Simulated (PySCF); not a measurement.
# CH₁₀B₂NP: core binding energies at several levels of theory

How much do the core binding energies of CH₁₀B₂NP (`C[B@@H-]1[NH2+][BH2-][PH2+]1`) depend on the level of theory, and what does each level cost?

The runs use PySCF 2.14.0, with density-fitted response routines of our own; the level of theory stands in each step. All values are computed, except where a source is named. Atoms count from 0, in the outputs and in this text.

## Step 1: The molecule as given

15 atoms, charge 0, multiplicity 1; geometry from: GFN2-xTB. The atoms were then displaced at random by about 0.01 Å, so the start is not that level's minimum.

Bonds of the start (Å): C0–B1 1.64, B1–N2 1.62, N2–B3 1.56, B3–P4 1.93, P4–B1 1.96, C0–H5 1.06, C0–H6 1.08, C0–H7 1.11, B1–H8 1.21, N2–H9 1.02, N2–H10 1.03, B3–H11 1.21, B3–H12 1.20, P4–H13 1.36, P4–H14 1.38.

## Step 2: Optimising the geometry at PBE0-D3(BJ)/def2-SVP

What the job is given:

```
{"job": {"xc": "PBE0", "basis": "def2-SVP", "d3": "d3bj", "grid": 1, "shake": 0.01, "kind": "geom"}, "charge": 0, "multiplicity": 1}
C      1.917040     0.154480    -0.348510
B      0.493630     0.547450     0.367170
N     -0.236180    -0.770640     0.949460
B     -1.604980    -0.681690     0.207480
P     -1.005130     0.801610    -0.869940
H      2.620720    -0.205880     0.355800
H      1.783240    -0.572970    -1.134260
H      2.368400     1.055740    -0.824880
H      0.550180     1.411910     1.212490
H      0.292960    -1.606310     0.706600
H     -0.301210    -0.775350     1.977390
H     -2.491450    -0.349130     0.964650
H     -1.902450    -1.653640    -0.424450
H     -0.803210     0.632740    -2.208030
H     -1.696900     1.994300    -0.938210
```

The run is started by

```console
$ OMP_NUM_THREADS=1 python probes_run.py task.json out
```

This one command runs all jobs of the session in turn.

Standard output:

```text
step   0  E = -489.45010097  max force = 0.036570
step   1  E = -489.45702132  max force = 0.006069
step   2  E = -489.45741143  max force = 0.001890
step   3  E = -489.45748572  max force = 0.000677
step   4  E = -489.45752237  max force = 0.000869
step   5  E = -489.45755329  max force = 0.001073
step   6  E = -489.45757671  max force = 0.000859
step   7  E = -489.45759727  max force = 0.000632
step   8  E = -489.45761154  max force = 0.000604
step   9  E = -489.45762273  max force = 0.000538
step  10  E = -489.45763518  max force = 0.000458
step  11  E = -489.45765627  max force = 0.001029
step  12  E = -489.45768856  max force = 0.001813
step  13  E = -489.45771310  max force = 0.002052
step  14  E = -489.45774495  max force = 0.001182
step  15  E = -489.45776944  max force = 0.000448
step  16  E = -489.45776915  max force = 0.000248
optimisation converged
```

Wall time 65 s (1 thread of Intel Xeon 6975P-C, shared host); peak memory 0.51 GiB.

Along the way:

| step | energy from step 0 (eV) | largest force component (eV/Å) |
| --- | --- | --- |
| 0 | 0.0000 | 1.8805 |
| 1 | -0.1883 | 0.3121 |
| 2 | -0.1989 | 0.0972 |
| 3 | -0.2009 | 0.0348 |
| 4 | -0.2019 | 0.0447 |
| 5 | -0.2028 | 0.0552 |
| 6 | -0.2034 | 0.0442 |
| 7 | -0.2040 | 0.0325 |
| 8 | -0.2044 | 0.0311 |
| 9 | -0.2047 | 0.0277 |
| 10 | -0.2050 | 0.0236 |
| 11 | -0.2056 | 0.0529 |
| 12 | -0.2065 | 0.0932 |
| 13 | -0.2071 | 0.1055 |
| 14 | -0.2080 | 0.0608 |
| 15 | -0.2087 | 0.0230 |
| 16 | -0.2087 | 0.0128 |

Distances of close pairs at the start and the end, largest changes first:

| bond | before (Å) | after (Å) | change (Å) |
| --- | --- | --- | --- |
| B3–P4 | 1.929 | 1.982 | +0.053 |
| P4–H13 | 1.364 | 1.416 | +0.052 |
| B1–P4 | 1.960 | 2.007 | +0.047 |
| C0–H5 | 1.059 | 1.105 | +0.046 |
| N2–B3 | 1.560 | 1.604 | +0.045 |
| C0–B1 | 1.641 | 1.597 | -0.044 |
| P4–H14 | 1.380 | 1.412 | +0.031 |
| C0–H6 | 1.079 | 1.104 | +0.025 |

The end geometry stands in the next job.

| at the end point | value |
| --- | --- |
| point group (found at 0.08 Å tolerance) | C1 |
| rotational constants (GHz, main isotopes) | 5.016, 3.266, 2.227 |
| dipole moment (D) | 1.05 |

## Step 3: Core holes by ΔSCF: SCAN, X2C

What the job is given:

```
{"job": {"kind": "xps"}, "charge": 0, "multiplicity": 1}
C      1.970722     0.169363    -0.382192
B      0.550777     0.493596     0.271990
N     -0.178496    -0.764321     0.968338
B     -1.664653    -0.623329     0.380392
P     -1.036246     0.720040    -0.934989
H      2.712143    -0.091117     0.394038
H      1.945861    -0.666540    -1.103454
H      2.368867     1.045996    -0.917559
H      0.505710     1.441702     1.040097
H      0.251436    -1.646135     0.691635
H     -0.146320    -0.726319     1.985376
H     -2.402793    -0.082678     1.180663
H     -2.091910    -1.652539    -0.104842
H     -0.946048     0.338040    -2.295063
H     -1.676720     1.975174    -1.020566
```

With the program's defaults for keys left out, this is: delta-SCF UKS SCAN, pcX-2 on the ionised atom, pcseg-1 elsewhere, spin-free X2C.

Standard output:

```text
ground state, core basis on atom 0 (C), 155 functions
  cycle   1  E = -490.58718512  |g| = 5.39e-01
  cycle   2  E = -490.49997637  |g| = 7.71e-01
  cycle   3  E = -490.67432450  |g| = 7.83e-02
  cycle   4  E = -490.67596857  |g| = 3.51e-02
  cycle   5  E = -490.67625945  |g| = 9.87e-03
  cycle   6  E = -490.67627610  |g| = 3.49e-03
  cycle   7  E = -490.67628063  |g| = 9.22e-04
  cycle   8  E = -490.67628312  |g| = 1.91e-04
  E(ground) = -490.70504006 Eh
hole in C 1s of atom 0
  cycle   1  E = -479.46959177  |g| = 1.50e+00
  cycle   2  E = -478.95196594  |g| = 1.70e+00
  cycle   3  E = -479.99605930  |g| = 3.02e-01
  cycle   4  E = -480.02927382  |g| = 8.95e-02
  cycle   5  E = -480.03279553  |g| = 3.63e-02
  cycle   6  E = -480.03337319  |g| = 9.17e-03
  cycle   7  E = -480.03339750  |g| = 6.08e-03
  cycle   8  E = -480.03341811  |g| = 1.25e-03
  cycle   9  E = -480.03341918  |g| = 7.59e-04
  cycle  10  E = -480.03342094  |g| = 2.89e-04
  E(ion) = -480.06142670 Eh   <S^2> = 0.7666   hole on atom = 1.000   binding energy = 289.627 eV
ground state, core basis on atom 1 (B), 155 functions
  cycle   1  E = -490.67014518  |g| = 5.13e-02
  cycle   2  E = -490.66987199  |g| = 4.05e-02
  cycle   3  E = -490.67025975  |g| = 1.90e-02
  cycle   4  E = -490.67037087  |g| = 3.44e-03
  cycle   5  E = -490.67037490  |g| = 5.94e-04
  cycle   6  E = -490.67037402  |g| = 1.06e-04
  E(ground) = -490.70120461 Eh
hole in B 1s of atom 1
  cycle   1  E = -483.08217524  |g| = 1.18e+00
  cycle   2  E = -482.20175522  |g| = 1.69e+00
  cycle   3  E = -483.46282236  |g| = 2.89e-01
  cycle   4  E = -483.50475649  |g| = 1.08e-01
  cycle   5  E = -483.51018332  |g| = 3.99e-02
  cycle   6  E = -483.51088420  |g| = 1.17e-02
  cycle   7  E = -483.51095267  |g| = 6.74e-03
  cycle   8  E = -483.51098988  |g| = 2.46e-03
  cycle   9  E = -483.51099716  |g| = 1.25e-03
  cycle  10  E = -483.51100060  |g| = 4.49e-04
  E(ion) = -483.54351983 Eh   <S^2> = 0.7817   hole on atom = 1.000   binding energy = 194.771 eV
ground state, core basis on atom 2 (N), 155 functions
  cycle   1  E = -490.69020607  |g| = 7.25e-02
  cycle   2  E = -490.69017546  |g| = 1.61e-02
  cycle   3  E = -490.69010923  |g| = 2.22e-02
  cycle   4  E = -490.69025063  |g| = 2.30e-03
  cycle   5  E = -490.69025136  |g| = 2.57e-04
  E(ground) = -490.71674979 Eh
hole in N 1s of atom 2
  cycle   1  E = -475.06669715  |g| = 1.86e+00
  cycle   2  E = -474.32266233  |g| = 2.12e+00
  cycle   3  E = -475.69917102  |g| = 4.12e-01
  cycle   4  E = -475.75023738  |g| = 1.62e-01
  cycle   5  E = -475.76595870  |g| = 4.41e-02
  cycle   6  E = -475.76711470  |g| = 8.32e-03
  cycle   7  E = -475.76714969  |g| = 4.46e-03
  cycle   8  E = -475.76716142  |g| = 1.25e-03
  cycle   9  E = -475.76716307  |g| = 5.15e-04
  cycle  10  E = -475.76716344  |g| = 1.80e-04
  E(ion) = -475.79353154 Eh   <S^2> = 0.7656   hole on atom = 1.000   binding energy = 406.081 eV
ground state, core basis on atom 3 (B), 155 functions
  cycle   1  E = -490.66944280  |g| = 5.04e-02
  cycle   2  E = -490.66929072  |g| = 3.33e-02
  cycle   3  E = -490.66953029  |g| = 1.76e-02
  cycle   4  E = -490.66962974  |g| = 3.16e-03
  cycle   5  E = -490.66963188  |g| = 5.87e-04
  cycle   6  E = -490.66963361  |g| = 1.13e-04
  E(ground) = -490.70043161 Eh
hole in B 1s of atom 3
  cycle   1  E = -483.08791521  |g| = 1.18e+00
  cycle   2  E = -482.25221975  |g| = 1.63e+00
  cycle   3  E = -483.46709286  |g| = 2.86e-01
  cycle   4  E = -483.50802715  |g| = 1.11e-01
  cycle   5  E = -483.51426892  |g| = 3.35e-02
  cycle   6  E = -483.51475178  |g| = 1.23e-02
  cycle   7  E = -483.51482188  |g| = 7.02e-03
  cycle   8  E = -483.51485327  |g| = 2.21e-03
  cycle   9  E = -483.51485900  |g| = 1.08e-03
  cycle  10  E = -483.51486119  |g| = 5.80e-04
  cycle  11  E = -483.51486103  |g| = 1.86e-04
  E(ion) = -483.54669549 Eh   <S^2> = 0.7783   hole on atom = 1.000   binding energy = 194.663 eV
ground state, core basis on atom 4 (P), 166 functions
  cycle   1  E = -490.79159084  |g| = 3.38e-01
  cycle   2  E = -490.79161170  |g| = 2.41e-02
  cycle   3  E = -490.79153404  |g| = 2.96e-02
  cycle   4  E = -490.79179046  |g| = 2.54e-03
  cycle   5  E = -490.79179322  |g| = 1.29e-03
  cycle   6  E = -490.79179335  |g| = 1.48e-04
  E(ground) = -490.79084754 Eh
hole in P 1s of atom 4
  cycle   1  E = -410.62805082  |g| = 4.72e+00
  cycle   2  E = -410.51096648  |g| = 2.29e+00
  cycle   3  E = -411.13119430  |g| = 1.01e+00
  cycle   4  E = -411.73701225  |g| = 2.78e-01
  cycle   5  E = -411.77524108  |g| = 1.08e-01
  cycle   6  E = -411.78060386  |g| = 3.70e-02
  cycle   7  E = -411.78121529  |g| = 1.01e-02
  cycle   8  E = -411.78125364  |g| = 5.23e-03
  cycle   9  E = -411.78126748  |g| = 8.30e-04
  cycle  10  E = -411.78126641  |g| = 2.45e-04
  E(ion) = -411.78132717 Eh   <S^2> = 0.7520   hole on atom = 1.000   binding energy = 2149.959 eV
hole in P 2p of atom 4
  cycle   1  E = -485.35971610  |g| = 1.39e+00
  cycle   2  E = -484.99688196  |g| = 1.37e+00
  cycle   3  E = -485.67457890  |g| = 3.35e-01
  cycle   4  E = -485.74585596  |g| = 1.13e-01
  cycle   5  E = -485.75111754  |g| = 6.11e-02
  cycle   6  E = -485.75300904  |g| = 1.28e-02
  cycle   7  E = -485.75306611  |g| = 7.43e-03
  cycle   8  E = -485.75309587  |g| = 1.43e-03
  cycle   9  E = -485.75309784  |g| = 7.96e-04
  cycle  10  E = -485.75309787  |g| = 3.41e-04
  E(ion) = -485.76265423 Eh   <S^2> = 0.7538   hole on atom = 1.002   binding energy = 136.824 eV
  2p3/2 = 136.465 eV   2p1/2 = 137.355 eV
```

Wall time 38 s (1 thread of Intel Xeon 6975P-C, shared host); peak memory 0.67 GiB.

Binding energies by hole, beside the orbital energy of the ground state; the difference holds orbital relaxation and, for a density functional, its self-interaction error:

| hole | stands for | environment | ΔSCF (eV; 2p as the shell's mean) | −ε (eV) | ⟨S²⟩ |
| --- | --- | --- | --- | --- | --- |
| C1s on C0 | C0 | methyl carbon bonded to B | 289.63 | 272.6 | 0.767 |
| B1s on B1 | B1 | boron bonded to C, N, P, H, in a 4-membered ring | 194.77 | 179.5 | 0.782 |
| N1s on N2 | N2 | donor nitrogen of a Lewis adduct | 406.08 | 387.0 | 0.766 |
| B1s on B3 | B3 | boron bonded to N, P, 2 H, in a 4-membered ring | 194.66 | 179.4 | 0.778 |
| P1s on P4 | P4 | phosphorus bonded to 2 B, 2 H, in a 4-membered ring | 2149.96 | 2092.9 | 0.752 |
| P2p on P4 | P4 | phosphorus bonded to 2 B, 2 H, in a 4-membered ring | 136.76 | 125.9 | 0.754 |

With the spin-orbit splitting: P4 2p3/2 136.46, 2p1/2 137.35 eV. The table gives each 2p level as the mean over the whole 2p shell (two parts 2p3/2, one part 2p1/2), which differs a little from the single hole in the log.

## Step 4: Core holes by ΔSCF: B3LYP, X2C

Same as in step 3 but for these lines:

```diff
@@ -1,2 +1,2 @@
-{"job": {"kind": "xps"}, "charge": 0, "multiplicity": 1}
+{"job": {"kind": "xps", "xc": "B3LYP"}, "charge": 0, "multiplicity": 1}
 C      1.970722     0.169363    -0.382192
```

With the program's defaults for keys left out, this is: delta-SCF UKS B3LYP, pcX-2 on the ionised atom, pcseg-1 elsewhere, spin-free X2C.

Standard output:

```text
ground state, core basis on atom 0 (C), 155 functions
  cycle   1  E = -490.70415017  |g| = 4.83e-01
  cycle   2  E = -490.66716147  |g| = 6.08e-01
  cycle   3  E = -490.77579888  |g| = 5.39e-02
  cycle   4  E = -490.77647805  |g| = 2.96e-02
  cycle   5  E = -490.77667103  |g| = 6.63e-03
  cycle   6  E = -490.77668075  |g| = 1.80e-03
  cycle   7  E = -490.77668078  |g| = 2.80e-04
  E(ground) = -490.77680371 Eh
hole in C 1s of atom 0
  cycle   1  E = -479.57377022  |g| = 1.51e+00
  cycle   2  E = -479.16757356  |g| = 1.65e+00
  cycle   3  E = -480.10497393  |g| = 2.46e-01
  cycle   4  E = -480.12841829  |g| = 5.63e-02
  cycle   5  E = -480.12976698  |g| = 2.30e-02
  cycle   6  E = -480.12999183  |g| = 5.17e-03
  cycle   7  E = -480.13000620  |g| = 1.87e-03
  cycle   8  E = -480.13000902  |g| = 6.42e-04
  cycle   9  E = -480.13001028  |g| = 3.12e-04
  E(ion) = -480.13010471 Eh   <S^2> = 0.7596   hole on atom = 1.000   binding energy = 289.711 eV
ground state, core basis on atom 1 (B), 155 functions
  cycle   1  E = -490.77251571  |g| = 3.27e-02
  cycle   2  E = -490.77251019  |g| = 1.21e-02
  cycle   3  E = -490.77252217  |g| = 1.02e-02
  cycle   4  E = -490.77255460  |g| = 1.21e-03
  cycle   5  E = -490.77255410  |g| = 2.55e-04
  E(ground) = -490.77263573 Eh
hole in B 1s of atom 1
  cycle   1  E = -483.16910039  |g| = 1.19e+00
  cycle   2  E = -482.54727830  |g| = 1.54e+00
  cycle   3  E = -483.57076698  |g| = 2.54e-01
  cycle   4  E = -483.60249743  |g| = 8.66e-02
  cycle   5  E = -483.60551017  |g| = 3.50e-02
  cycle   6  E = -483.60605511  |g| = 5.85e-03
  cycle   7  E = -483.60607827  |g| = 2.02e-03
  cycle   8  E = -483.60608253  |g| = 7.80e-04
  cycle   9  E = -483.60608326  |g| = 2.54e-04
  E(ion) = -483.60613108 Eh   <S^2> = 0.7622   hole on atom = 1.000   binding energy = 195.011 eV
ground state, core basis on atom 2 (N), 155 functions
  cycle   1  E = -490.78838817  |g| = 5.39e-02
  cycle   2  E = -490.78829608  |g| = 2.83e-02
  cycle   3  E = -490.78834108  |g| = 2.42e-02
  cycle   4  E = -490.78846260  |g| = 5.68e-04
  cycle   5  E = -490.78846289  |g| = 1.24e-04
  E(ground) = -490.78827871 Eh
hole in N 1s of atom 2
  cycle   1  E = -475.17635331  |g| = 1.87e+00
  cycle   2  E = -474.60719674  |g| = 2.04e+00
  cycle   3  E = -475.83033809  |g| = 3.22e-01
  cycle   4  E = -475.86423272  |g| = 9.68e-02
  cycle   5  E = -475.86934761  |g| = 2.58e-02
  cycle   6  E = -475.86972984  |g| = 2.77e-03
  cycle   7  E = -475.86973602  |g| = 1.04e-03
  cycle   8  E = -475.86973692  |g| = 4.91e-04
  E(ion) = -475.86955474 Eh   <S^2> = 0.7589   hole on atom = 1.000   binding energy = 405.959 eV
ground state, core basis on atom 3 (B), 155 functions
  cycle   1  E = -490.77206299  |g| = 3.73e-02
  cycle   2  E = -490.77200028  |g| = 2.76e-02
  cycle   3  E = -490.77212802  |g| = 1.25e-02
  cycle   4  E = -490.77216010  |g| = 2.14e-03
  cycle   5  E = -490.77216137  |g| = 2.21e-04
  E(ground) = -490.77229437 Eh
hole in B 1s of atom 3
  cycle   1  E = -483.17438766  |g| = 1.18e+00
  cycle   2  E = -482.62939667  |g| = 1.47e+00
  cycle   3  E = -483.57545045  |g| = 2.49e-01
  cycle   4  E = -483.60570501  |g| = 9.05e-02
  cycle   5  E = -483.60906894  |g| = 3.26e-02
  cycle   6  E = -483.60955252  |g| = 6.51e-03
  cycle   7  E = -483.60957929  |g| = 2.07e-03
  cycle   8  E = -483.60958342  |g| = 8.72e-04
  cycle   9  E = -483.60958532  |g| = 3.96e-04
  E(ion) = -483.60959196 Eh   <S^2> = 0.7620   hole on atom = 1.000   binding energy = 194.907 eV
ground state, core basis on atom 4 (P), 166 functions
  cycle   1  E = -490.87284830  |g| = 1.91e-01
  cycle   2  E = -490.87293679  |g| = 3.37e-02
  cycle   3  E = -490.87296730  |g| = 1.99e-02
  cycle   4  E = -490.87303283  |g| = 3.77e-03
  cycle   5  E = -490.87303763  |g| = 4.82e-04
  E(ground) = -490.87310109 Eh
hole in P 1s of atom 4
  cycle   1  E = -410.77946379  |g| = 4.76e+00
  cycle   2  E = -410.97719088  |g| = 2.16e+00
  cycle   3  E = -411.61014132  |g| = 7.60e-01
  cycle   4  E = -411.89905738  |g| = 2.21e-01
  cycle   5  E = -411.92529007  |g| = 6.01e-02
  cycle   6  E = -411.92687720  |g| = 1.62e-02
  cycle   7  E = -411.92699036  |g| = 4.69e-03
  cycle   8  E = -411.92700035  |g| = 8.11e-04
  cycle   9  E = -411.92700015  |g| = 2.65e-04
  E(ion) = -411.92707837 Eh   <S^2> = 0.7517   hole on atom = 1.000   binding energy = 2148.231 eV
hole in P 2p of atom 4
  cycle   1  E = -485.46540173  |g| = 1.37e+00
  cycle   2  E = -485.34327788  |g| = 1.20e+00
  cycle   3  E = -485.82132194  |g| = 2.11e-01
  cycle   4  E = -485.84726583  |g| = 7.42e-02
  cycle   5  E = -485.84972889  |g| = 3.32e-02
  cycle   6  E = -485.85026430  |g| = 3.94e-03
  cycle   7  E = -485.85027135  |g| = 1.56e-03
  cycle   8  E = -485.85027271  |g| = 4.86e-04
  E(ion) = -485.85033186 Eh   <S^2> = 0.7525   hole on atom = 1.002   binding energy = 136.677 eV
  2p3/2 = 136.328 eV   2p1/2 = 137.211 eV
```

Run time: 42 s. Hardware: 1 thread of Intel Xeon 6975P-C, shared host; peak memory 0.64 GiB.

Binding energies by hole, beside the orbital energy of the ground state; the difference holds orbital relaxation and, for a density functional, its self-interaction error:

| hole | stands for | environment | ΔSCF (eV; 2p as the shell's mean) | −ε (eV) | ⟨S²⟩ |
| --- | --- | --- | --- | --- | --- |
| C1s on C0 | C0 | methyl carbon bonded to B | 289.71 | 275.9 | 0.760 |
| B1s on B1 | B1 | boron bonded to C, N, P, H, in a 4-membered ring | 195.01 | 183.2 | 0.762 |
| N1s on N2 | N2 | donor nitrogen of a Lewis adduct | 405.96 | 390.7 | 0.759 |
| B1s on B3 | B3 | boron bonded to N, P, 2 H, in a 4-membered ring | 194.91 | 183.0 | 0.762 |
| P1s on P4 | P4 | phosphorus bonded to 2 B, 2 H, in a 4-membered ring | 2148.23 | 2102.3 | 0.752 |
| P2p on P4 | P4 | phosphorus bonded to 2 B, 2 H, in a 4-membered ring | 136.62 | 128.2 | 0.752 |

With the spin-orbit splitting: P4 2p3/2 136.33, 2p1/2 137.21 eV. The table gives each 2p level as the mean over the whole 2p shell (two parts 2p3/2, one part 2p1/2), which differs a little from the single hole in the log.

[end of part 1 of 4]
